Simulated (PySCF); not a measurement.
# CH5GaN2 (SMILES [H]/N=[C](/N)[GaH2]): levels of theory compared

Aim: a comparison of 5 runs (HF/def2-SVP, HF/cc-pVTZ, B3LYP/6-31G*, r2SCAN/cc-pVDZ, TPSSh/6-311G**) of CH5GaN2. Input form: a Python script.

Program for the calculation: PySCF 2.14.0.

**1. Starting point**

The species is CH5GaN2 (9 atoms), meant as a singlet with charge 0. SMILES: `[H]/N=[C](/N)[GaH2]`. The coordinates come from a PBE0-D4/def2-TZVP relaxation. This is one conformer, not always the lowest.

Bond lengths: N1–C2 1.280 Å, C2–N3 1.366 Å, C2–Ga4 1.994 Å, N1–H5 1.015 Å, N3–H6 1.003 Å, N3–H7 1.010 Å, Ga4–H8 1.568 Å, Ga4–H9 1.573 Å. Angles: N1–C2–N3 119.2°, N1–C2–Ga4 122.5°, N3–C2–Ga4 118.3°, C2–N1–H5 111.3°, C2–N3–H6 120.0°, C2–N3–H7 117.2°, C2–Ga4–H8 115.4°, C2–Ga4–H9 122.0°, H6–N3–H7 117.2°, H8–Ga4–H9 122.6°.

**2. Energy and gradient at HF/def2-SVP (run 1)**

start.xyz reads:

```xyz
9

N     -0.235900     0.505800    -1.598300
C      0.147300     0.250700    -0.403900
N      1.293000     0.827100     0.065600
Ga    -0.835500    -1.007100     0.790500
H     -1.068100    -0.023100    -1.839200
H      1.474700     0.850900     1.051500
H      1.707400     1.555900    -0.497300
H     -2.048700    -1.751300     0.133000
H     -0.434100    -1.209000     2.298100
```

input.py reads:

```python
import pyscf.grad
from pyscf import gto

system = gto.M(
    atom='start.xyz',
    basis='def2-svp',
    spin=0,
    verbose=4,
    max_memory=1860,
)

mf = system.RHF()
mf.conv_tol = 1e-10
mf.kernel()
if not mf.converged:
    mf = mf.newton().run(mf.mo_coeff, mf.mo_occ)

etot = mf.e_tot
print('E(%s) = %.9f' % ('HF', etot))
grad = mf.Gradients().kernel()
dip = mf.dip_moment()
pop, q = mf.mulliken_pop()
```

Started as:

```console
$ OMP_NUM_THREADS=1 python input.py
```

Output:

```text
PySCF version 2.14.0

[... 67 lines left out ...]
converged SCF energy = -2072.52816927144
[... 12 lines left out ...]
Dipole moment(X, Y, Z, Debye):  0.08483, -0.37253,  2.60085
[... 70 lines left out ...]
pop of  3 Ga 5dxy         0.02784
pop of  3 Ga 5dyz         0.03147
pop of  3 Ga 5dz^2        0.04169
pop of  3 Ga 5dxz         0.04148
pop of  3 Ga 5dx2-y2      0.02093
pop of  4 H 1s            0.73975
pop of  4 H 2s            0.09545
pop of  4 H 2px           0.02197
pop of  4 H 2py           0.01449
pop of  4 H 2pz           0.01179
pop of  5 H 1s            0.72243
pop of  5 H 2s            0.08437
pop of  5 H 2px           0.01016
pop of  5 H 2py           0.01037
pop of  5 H 2pz           0.02857
pop of  6 H 1s            0.70582
pop of  6 H 2s            0.10367
pop of  6 H 2px           0.01189
pop of  6 H 2py           0.02013
pop of  6 H 2pz           0.01507
pop of  7 H 1s            0.70067
pop of  7 H 2s            0.47048
pop of  7 H 2px           0.00458
pop of  7 H 2py           0.00202
pop of  7 H 2pz           0.00185
pop of  8 H 1s            0.69824
pop of  8 H 2s            0.47557
pop of  8 H 2px           0.00097
pop of  8 H 2py           0.00066
pop of  8 H 2pz           0.00684
 ** Mulliken atomic charges  **
charge of    0N =     -0.30466
charge of    1C =     -0.08352
charge of    2N =     -0.27069
charge of    3Ga =      0.61667
charge of    4H =      0.11656
charge of    5H =      0.14410
charge of    6H =      0.14342
charge of    7H =     -0.17961
charge of    8H =     -0.18227
```

Wall time 12 s (1 thread of Intel Xeon at 2.70GHz, shared host); peak memory 0.21 GiB.

**3. Energy and gradient at HF/cc-pVTZ (run 2)**

run.py reads:

```python
# N=[C](N)[GaH2]
import pyscf.grad
from pyscf import gto, scf

mol = gto.M(
    atom='''
N       -0.235900       0.505800      -1.598300
C        0.147300       0.250700      -0.403900
N        1.293000       0.827100       0.065600
Ga      -0.835500      -1.007100       0.790500
H       -1.068100      -0.023100      -1.839200
H        1.474700       0.850900       1.051500
H        1.707400       1.555900      -0.497300
H       -2.048700      -1.751300       0.133000
H       -0.434100      -1.209000       2.298100
''',
    verbose=4,
    charge=0,
    max_memory=1860,
    basis='cc-pvtz',
)

myscf = scf.RHF(mol)
myscf.conv_tol = 1e-10
myscf.kernel()
if not myscf.converged:
    myscf = myscf.newton().run(myscf.mo_coeff, myscf.mo_occ)

e_final = myscf.e_tot
print('E(%s) = %.9f' % ('HF', e_final))
grad = myscf.Gradients().kernel()
dip = myscf.dip_moment()
pop, q = myscf.mulliken_pop()
```

Started as:

```console
$ OMP_NUM_THREADS=1 python run.py
```

Output:

```text
PySCF version 2.14.0

[... 67 lines left out ...]
converged SCF energy = -2072.98472090509
[... 12 lines left out ...]
Dipole moment(X, Y, Z, Debye):  0.21012, -0.35650,  2.63948
[... 174 lines left out ...]
pop of  6 H 3dxz          0.00071
pop of  6 H 3dx2-y2       0.00134
pop of  7 H 1s            0.22361
pop of  7 H 2s            0.55868
pop of  7 H 3s            0.35553
pop of  7 H 2px           0.00112
pop of  7 H 2py           0.00046
pop of  7 H 2pz           0.00039
pop of  7 H 3px           0.00525
pop of  7 H 3py           0.00248
pop of  7 H 3pz           0.00248
pop of  7 H 3dxy          0.00024
pop of  7 H 3dyz          0.00008
pop of  7 H 3dz^2         0.00011
pop of  7 H 3dxz          0.00021
pop of  7 H 3dx2-y2       0.00009
pop of  8 H 1s            0.22319
pop of  8 H 2s            0.55621
pop of  8 H 3s            0.35861
pop of  8 H 2px           0.00019
pop of  8 H 2py           0.00010
pop of  8 H 2pz           0.00164
pop of  8 H 3px           0.00118
pop of  8 H 3py           0.00077
pop of  8 H 3pz           0.00742
pop of  8 H 3dxy          0.00001
pop of  8 H 3dyz          0.00011
pop of  8 H 3dz^2         0.00037
pop of  8 H 3dxz          0.00018
pop of  8 H 3dx2-y2       0.00002
 ** Mulliken atomic charges  **
charge of    0N =     -0.36383
charge of    1C =      0.01301
charge of    2N =     -0.33142
charge of    3Ga =      0.45648
charge of    4H =      0.16686
charge of    5H =      0.18739
charge of    6H =      0.17227
charge of    7H =     -0.15074
charge of    8H =     -0.15002
```

Wall time 4.7 min (1 thread of Intel Xeon at 2.70GHz, shared host); peak memory 0.13 GiB.

Runs 3 to 4 aren't shown in full; the table further down has their settings and results.

**4. Energy and forces at TPSSh/6-311G(d,p) (run 5)**

calc.py reads:

```python
# N=[C](N)[GaH2]
import pyscf.grad
from pyscf import gto, dft

molecule = gto.M(
    atom='''
N     -0.235900     0.505800    -1.598300
C      0.147300     0.250700    -0.403900
N      1.293000     0.827100     0.065600
Ga    -0.835500    -1.007100     0.790500
H     -1.068100    -0.023100    -1.839200
H      1.474700     0.850900     1.051500
H      1.707400     1.555900    -0.497300
H     -2.048700    -1.751300     0.133000
H     -0.434100    -1.209000     2.298100
''',
    verbose=4,
    max_memory=1860,
    basis='6-311g**',
)

ks = dft.RKS(molecule)
ks.xc = 'tpssh'
ks.conv_tol = 1e-10
ks.grids.level = 5
ks.kernel()
if not ks.converged:
    ks = ks.newton().run(ks.mo_coeff, ks.mo_occ)

e_final = ks.e_tot
print('Final energy', e_final)
grad = ks.Gradients().kernel()
ks.analyze()
```

Started as:

```console
$ OMP_NUM_THREADS=1 python calc.py
```

Output:

```text
PySCF version 2.14.0

[... 96 lines left out ...]
Nuclear Repulsion Energy =             237.389059473691361
[... 13 lines left out ...]
MO #8   energy= -10.1614158980269  occ= 2
[... 11 lines left out ...]
MO #20  energy= -0.572737442016577 occ= 2
[... 11 lines left out ...]
MO #32  energy= 0.0306560248054452 occ= 0
[... 11 lines left out ...]
MO #44  energy= 0.329388429361631  occ= 0
[... 11 lines left out ...]
MO #56  energy= 0.626433475367924  occ= 0
[... 11 lines left out ...]
MO #68  energy= 1.20778517482912   occ= 0
[... 11 lines left out ...]
MO #80  energy= 1.68267301415531   occ= 0
[... 11 lines left out ...]
MO #92  energy= 2.27544396979631   occ= 0
[... 11 lines left out ...]
MO #104 energy= 2.8547727598197    occ= 0
[... 11 lines left out ...]
MO #116 energy= 4.24745389149728   occ= 0
[... 11 lines left out ...]
MO #128 energy= 787.150506780476   occ= 0
[... 101 lines left out ...]
pop of  4 H 2s            0.00798
pop of  4 H 3s            0.00404
pop of  4 H 2px           0.00108
pop of  4 H 2py           0.00123
pop of  4 H 2pz           0.00140
pop of  5 H 1s            0.75232
pop of  5 H 2s            0.00744
pop of  5 H 3s            0.00492
pop of  5 H 2px           0.00091
pop of  5 H 2py           0.00109
pop of  5 H 2pz           0.00083
pop of  6 H 1s            0.74937
pop of  6 H 2s            0.01048
pop of  6 H 3s            0.00538
pop of  6 H 2px           0.00072
pop of  6 H 2py           0.00104
pop of  6 H 2pz           0.00050
pop of  7 H 1s            1.07066
pop of  7 H 2s            0.00240
pop of  7 H 3s            0.00049
pop of  7 H 2px           0.00148
pop of  7 H 2py           0.00063
pop of  7 H 2pz           0.00058
pop of  8 H 1s            1.07810
pop of  8 H 2s            0.00256
pop of  8 H 3s            0.00080
pop of  8 H 2px           0.00026
pop of  8 H 2py           0.00015
pop of  8 H 2pz           0.00217
 ** Mulliken atomic charges  **
charge of    0N =     -0.44999
charge of    1C =      0.05555
charge of    2N =     -0.40395
charge of    3Ga =      0.28853
charge of    4H =      0.20516
charge of    5H =      0.23249
charge of    6H =      0.23249
charge of    7H =     -0.07623
charge of    8H =     -0.08404
Dipole moment(X, Y, Z, Debye):  0.40894,  0.01035,  2.12260
```

Run time: 1.7 min. Hardware: 1 thread of Intel Xeon at 2.70GHz, shared host; peak memory 1.4 GiB.

**5. The series**

```csv
run,level,Cartesian functions,integration grid,energy (Eh),dipole moment (D),HOMO energy (eV),LUMO energy (eV),wall time
1,HF/def2-SVP,no,–,-2072.528169,2.63,-9.60,0.82,12 s
2,HF/cc-pVTZ,no,–,-2072.984721,2.67,-9.72,0.73,4.7 min
3,B3LYP/6-31G* (Cartesian functions),yes,5,-2075.206002,2.15,-6.28,-2.18,43 s
4,r2SCAN/cc-pVDZ,no,5,-2075.313588,2.06,-5.40,-2.43,79 s
5,TPSSh/6-311G**,no,5,-2075.425787,2.16,-5.93,-2.29,1.7 min
```

**6. Summary of results**

```
                       quantity           value
            run 5: total energy  -2075.42579 Eh
           run 5: dipole moment          2.16 D
             run 5: HOMO energy        -5.93 eV
             run 5: LUMO energy        -2.29 eV
           run 5: HOMO–LUMO gap         3.64 eV
run 5: largest force on an atom      0.695 eV/Å
```

In words: The dipole moment (its size) runs from 2.06 D (r2SCAN/cc-pVDZ) to 2.67 D (HF/cc-pVTZ). The two ends differ in method and basis. The HOMO–LUMO gap runs from 2.97 eV (r2SCAN/cc-pVDZ) to 10.44 eV (HF/cc-pVTZ). Totals of different functionals can't be ranked against each other. All runs together took 8.7 min, the longest 4.7 min.
